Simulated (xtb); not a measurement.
# BSi2N2H7 (SMILES B1N[SiH2]N[SiH2]1): GFN2-xTB, part 2 of 2

xtb 6.7.1.

## (3) The doublet cation, same level

Input file .CHRG:

```
1
```

Input file .UHF:

```
1
```

Input file input.xyz:

```xyz
12
start
B     -1.21945     0.92951     0.08293
N     -0.36702     0.71966     1.16267
Si     1.01625    -0.35166     1.02716
N      0.76729    -0.81375    -0.60191
Si    -0.60663    -0.11157    -1.45962
H     -2.13990     1.65275     0.20270
H     -0.52176     1.17455     2.04938
H      2.24020     0.42532     1.25287
H      0.86436    -1.44534     1.99308
H      1.38908    -1.46012    -1.05403
H     -0.04340     0.53838    -2.66504
H     -1.37902    -1.25772    -1.99019
```

On the command line:

```console
$ xtb --grad --gfn2 -- input.xyz > xtb.out
```

Output:

```text
* xtb version 6.7.1
   ID    Z sym.   atoms
    1    5 B      1
    2    7 N      2, 4
    3   14 Si     3, 5
    4    1 H      6-12

           -------------------------------------------------
          |                Calculation Setup                |
           -------------------------------------------------

          program call               : xtb --grad --gfn2 -- input.xyz
          coordinate file            : input.xyz
          omp threads                :                     1

molecular fragmentation (1/2 indicates fragments):
111111112112
# atoms in fragment 1/2:    10     2
 fragment masses (1/2) :      100.04        2.02
CMA distance (Bohr)    :   2.584
constraining FC (au)   :  0.0500

           -------------------------------------------------
          |                 G F N 2 - x T B                 |
           -------------------------------------------------

      * Hamiltonian:
        H0-scaling (s, p, d)           1.850000    2.230000    2.230000
        zeta-weighting                 0.500000
      * Dispersion:
        s8                             2.700000
        a1                             0.520000
        a2                             5.000000
        s9                             5.000000
      * Repulsion:
        kExp                           1.500000    1.000000
        rExp                           1.000000
      * Coulomb:
        alpha                          2.000000
        third order                    shell-resolved
        anisotropic                    true
        a3                             3.000000
        a5                             4.000000
        cn-shift                       1.200000
        cn-exp                         4.000000
        max-rad                        5.000000

          ...................................................
          :                      SETUP                      :
          :.................................................:
          :  # basis functions                  39          :
          :  # atomic orbitals                  37          :
          :  # shells                           19          :
          :  # electrons                        27          :
          :  max. iterations                   250          :
          :  Hamiltonian                  GFN2-xTB          :
          :  restarted?                      false          :
          :  GBSA solvation                  false          :
          :  PC potential                    false          :
          :  electronic temp.          300.0000000     K    :
          :  accuracy                    1.0000000          :
          :  -> integral cutoff          0.2500000E+02      :
          :  -> integral neglect         0.1000000E-07      :
          :  -> SCF convergence          0.1000000E-05 Eh   :
          :  -> wf. convergence          0.1000000E-03 e    :
          :  Broyden damping             0.4000000          :
          :  net charge                          1          :
          :  unpaired electrons                  1          :
          ...................................................

 iter      E             dE          RMSdq      gap      omega  full diag
   1    -13.7675117 -0.137675E+02  0.834E+00    3.52       0.0  T
   2    -13.7233285  0.441832E-01  0.587E+00    2.51       1.0  T
   3    -13.6957883  0.275402E-01  0.521E+00    3.47       1.0  T
   4    -13.8572665 -0.161478E+00  0.308E+00    3.36       1.0  T
   5    -13.8710296 -0.137631E-01  0.204E+00    3.40       1.0  T
   6    -13.8850567 -0.140271E-01  0.139E+00    3.37       1.0  T
   7    -13.8843713  0.685415E-03  0.885E-01    3.40       1.0  T
   8    -13.8787868  0.558447E-02  0.119E+00    3.39       1.0  T
   9    -13.8891339 -0.103471E-01  0.273E-01    3.40       1.0  T
  10    -13.8892271 -0.932490E-04  0.246E-01    3.39       1.0  T
  11    -13.8895560 -0.328866E-03  0.794E-02    3.40       1.0  T
  12    -13.8895855 -0.294900E-04  0.349E-02    3.40       1.0  T
  13    -13.8895921 -0.662738E-05  0.577E-03    3.40       5.0  T
  14    -13.8895892  0.295562E-05  0.210E-02    3.40       1.4  T
  15    -13.8895922 -0.303289E-05  0.138E-03    3.40      20.9  T
  16    -13.8895922  0.268527E-08  0.133E-03    3.40      21.7  T
  17    -13.8895922 -0.482197E-08  0.771E-04    3.40      37.4  T
  18    -13.8895922 -0.314434E-08  0.808E-05    3.40     357.5  T

   *** convergence criteria satisfied after 18 iterations ***

         #    Occupation            Energy/Eh            Energy/eV
      -------------------------------------------------------------
         1        2.0000           -0.9488054             -25.8183
       ...           ...                  ...                  ...
         8        2.0000           -0.6347813             -17.2733
         9        2.0000           -0.6191163             -16.8470
        10        2.0000           -0.6116778             -16.6446
        11        2.0000           -0.6098020             -16.5936
        12        2.0000           -0.5932053             -16.1419
        13        1.7820           -0.5653794             -15.3848
        14        1.2180           -0.5629525             -15.3187 (HOMO)
        15                         -0.4381727             -11.9233 (LUMO)
        16                         -0.3840263             -10.4499
        17                         -0.3545557              -9.6480
        18                         -0.3382332              -9.2038
        19                         -0.3278358              -8.9209
       ...                                ...                  ...
        37                          0.6579214              17.9030
      -------------------------------------------------------------
                  HL-Gap            0.1247798 Eh            3.3954 eV
             Fermi-level           -0.5323643 Eh          -14.4864 eV

 SCC (total)                   0 d,  0 h,  0 min,  0.014 sec
 SCC setup                      ...        0 min,  0.000 sec (  1.086%)
 Dispersion                     ...        0 min,  0.000 sec (  0.474%)
 classical contributions        ...        0 min,  0.000 sec (  0.170%)
 integral evaluation            ...        0 min,  0.002 sec ( 13.601%)
 iterations                     ...        0 min,  0.008 sec ( 58.160%)
 molecular gradient             ...        0 min,  0.004 sec ( 25.326%)
 printout                       ...        0 min,  0.000 sec (  1.061%)

         :::::::::::::::::::::::::::::::::::::::::::::::::::::
         ::                     SUMMARY                     ::
         :::::::::::::::::::::::::::::::::::::::::::::::::::::
         :: total energy             -13.734090435890 Eh    ::
         :: gradient norm              0.077642947236 Eh/a0 ::
         :: HOMO-LUMO gap              3.395432426013 eV    ::
         ::.................................................::
         :: SCC energy               -13.889580263758 Eh    ::
         :: -> isotropic ES            0.135138376379 Eh    ::
         :: -> anisotropic ES         -0.003754511152 Eh    ::
         :: -> anisotropic XC          0.001424875826 Eh    ::
         :: -> dispersion             -0.007162040814 Eh    ::
         :: repulsion energy           0.155489827868 Eh    ::
         :: add. restraining           0.000000000000 Eh    ::
         :: total charge               1.000000000000 e     ::
         :::::::::::::::::::::::::::::::::::::::::::::::::::::

           -------------------------------------------------
          |                Property Printout                |
           -------------------------------------------------

    * Orbital Energies and Occupations

         #    Occupation            Energy/Eh            Energy/eV
      -------------------------------------------------------------
         1        2.0000           -0.9488054             -25.8183
         2        2.0000           -0.9019893             -24.5444
         3        2.0000           -0.7683927             -20.9090
         4        2.0000           -0.7336506             -19.9636
         5        2.0000           -0.6988151             -19.0157
         6        2.0000           -0.6666751             -18.1412
         7        2.0000           -0.6562284             -17.8569
         8        2.0000           -0.6347813             -17.2733
         9        2.0000           -0.6191163             -16.8470
        10        2.0000           -0.6116778             -16.6446
        11        2.0000           -0.6098020             -16.5936
        12        2.0000           -0.5932053             -16.1419
        13        1.7820           -0.5653794             -15.3848
        14        1.2180           -0.5629525             -15.3187 (HOMO)
        15                         -0.4381727             -11.9233 (LUMO)
        16                         -0.3840263             -10.4499
        17                         -0.3545557              -9.6480
        18                         -0.3382332              -9.2038
        19                         -0.3278358              -8.9209
        20                         -0.3141423              -8.5482
        21                         -0.2984738              -8.1219
        22                         -0.2263572              -6.1595
        23                         -0.2242409              -6.1019
        24                         -0.1824067              -4.9635
        25                         -0.1635553              -4.4506
       ...                                ...                  ...
        37                          0.6579214              17.9030
      -------------------------------------------------------------
                  HL-Gap            0.1247798 Eh            3.3954 eV
             Fermi-level           -0.5323643 Eh          -14.4864 eV

     #   Z          covCN         q      C6AA      α(0)
     1   5 B        2.785     0.225    17.934     7.080
     2   7 N        2.541    -0.327    28.433     7.919
     3  14 Si       3.756     0.556    95.605    18.713
     4   7 N        2.500    -0.399    30.405     8.189
     5  14 Si       3.816     0.546    95.699    18.714
     6   1 H        0.937    -0.004     3.123     2.763
     7   1 H        0.861     0.205     1.081     1.629
     8   1 H        0.917    -0.010     3.231     2.811
     9   1 H        0.917    -0.009     3.222     2.808
    10   1 H        0.861     0.198     1.117     1.656
    11   1 H        0.913     0.011     2.881     2.655
    12   1 H        0.913     0.008     2.931     2.678

 Mol. C6AA /au·bohr⁶  :       2039.113802
 Mol. C8AA /au·bohr⁸  :      77748.532533
 Mol. α(0) /au        :         77.614372

Wiberg/Mayer (AO) data.
largest (>0.10) Wiberg bond orders for each atom

 ---------------------------------------------------------------------------
     #   Z sym  total        # sym  WBO       # sym  WBO       # sym  WBO
 ---------------------------------------------------------------------------
     1   5 B    3.251 --     2 N    1.602     6 H    0.948     5 Si   0.569
     2   7 N    3.481 --     1 B    1.602     7 H    0.929     3 Si   0.856
     3  14 Si   3.658 --     4 N    1.058     2 N    0.856     8 H    0.848
                             9 H    0.847
     4   7 N    3.227 --     3 Si   1.058     5 Si   1.028    10 H    0.944
     5  14 Si   3.287 --     4 N    1.028    12 H    0.836    11 H    0.833
                             1 B    0.569
     6   1 H    0.976 --     1 B    0.948
     7   1 H    0.950 --     2 N    0.929
     8   1 H    0.960 --     3 Si   0.848
     9   1 H    0.961 --     3 Si   0.847
    10   1 H    0.959 --     4 N    0.944
    11   1 H    0.956 --     5 Si   0.833
    12   1 H    0.957 --     5 Si   0.836
 ---------------------------------------------------------------------------

Topologies differ in total number of bonds
Writing topology from bond orders to xtbtopo.mol

molecular dipole:
                 x           y           z       tot (Debye)
 q only:       -0.174      -0.012      -0.398
   full:       -0.272       0.168      -0.117       0.866
molecular quadrupole (traceless):
                xx          xy          yy          xz          yz          zz
 q only:       -0.724      -3.102      -4.396       4.486       1.383       5.120
  q+dip:       -0.610      -2.881      -3.438       3.238       1.451       4.048
   full:       -0.533      -4.287      -3.781       3.078       2.337       4.313

           -------------------------------------------------
          | TOTAL ENERGY              -13.734090435890 Eh   |
          | GRADIENT NORM               0.077642947236 Eh/α |
          | HOMO-LUMO GAP               3.395432426013 eV   |
           -------------------------------------------------

------------------------------------------------------------------------
------------------------------------------------------------------------
 total:
 * wall-time:     0 d,  0 h,  0 min,  0.027 sec
 *  cpu-time:     0 d,  0 h,  0 min,  0.027 sec
 * ratio c/w:     1.000 speedup
 SCF:
 * wall-time:     0 d,  0 h,  0 min,  0.014 sec
 *  cpu-time:     0 d,  0 h,  0 min,  0.014 sec
 * ratio c/w:     1.000 speedup
```

Standard error:

```text
normal termination of xtb
```

Wall time 0.06 s (1 thread of Intel Xeon Platinum 8488C (Sapphire Rapids), shared host).

## (4) Results

This closing draws on all 2 parts.

At GFN2-xTB:

```
                                          quantity          value
                    singlet BSi2N2H7: total energy   -14.19334 Eh
                   singlet BSi2N2H7: dipole moment         1.83 D
                     singlet BSi2N2H7: HOMO energy       -9.61 eV
                     singlet BSi2N2H7: LUMO energy       -6.08 eV
                   singlet BSi2N2H7: HOMO–LUMO gap        3.53 eV
               singlet BSi2N2H7: dispersion energy  -23.44 kJ/mol
        singlet BSi2N2H7: largest force on an atom     0.017 eV/Å
  singlet BSi2N2H7: mean polarisability (D4 model)     84.7 bohr³
                      doublet cation: total energy   -13.73409 Eh
       doublet cation: HOMO energy (partly filled)      -15.32 eV
                       doublet cation: LUMO energy      -11.92 eV
                 doublet cation: dispersion energy  -18.80 kJ/mol
          doublet cation: largest force on an atom     2.368 eV/Å
    doublet cation: mean polarisability (D4 model)     77.6 bohr³
vertical ionisation energy (to the doublet cation)      12.497 eV
```

Removing an electron at fixed nuclei costs 12.50 eV (1206 kJ/mol). No empirical shift is applied, and without it xTB methods put this difference several eV too high. Mulliken charges (doublet cation) run from -0.40 on N4 to +0.56 on Si3.
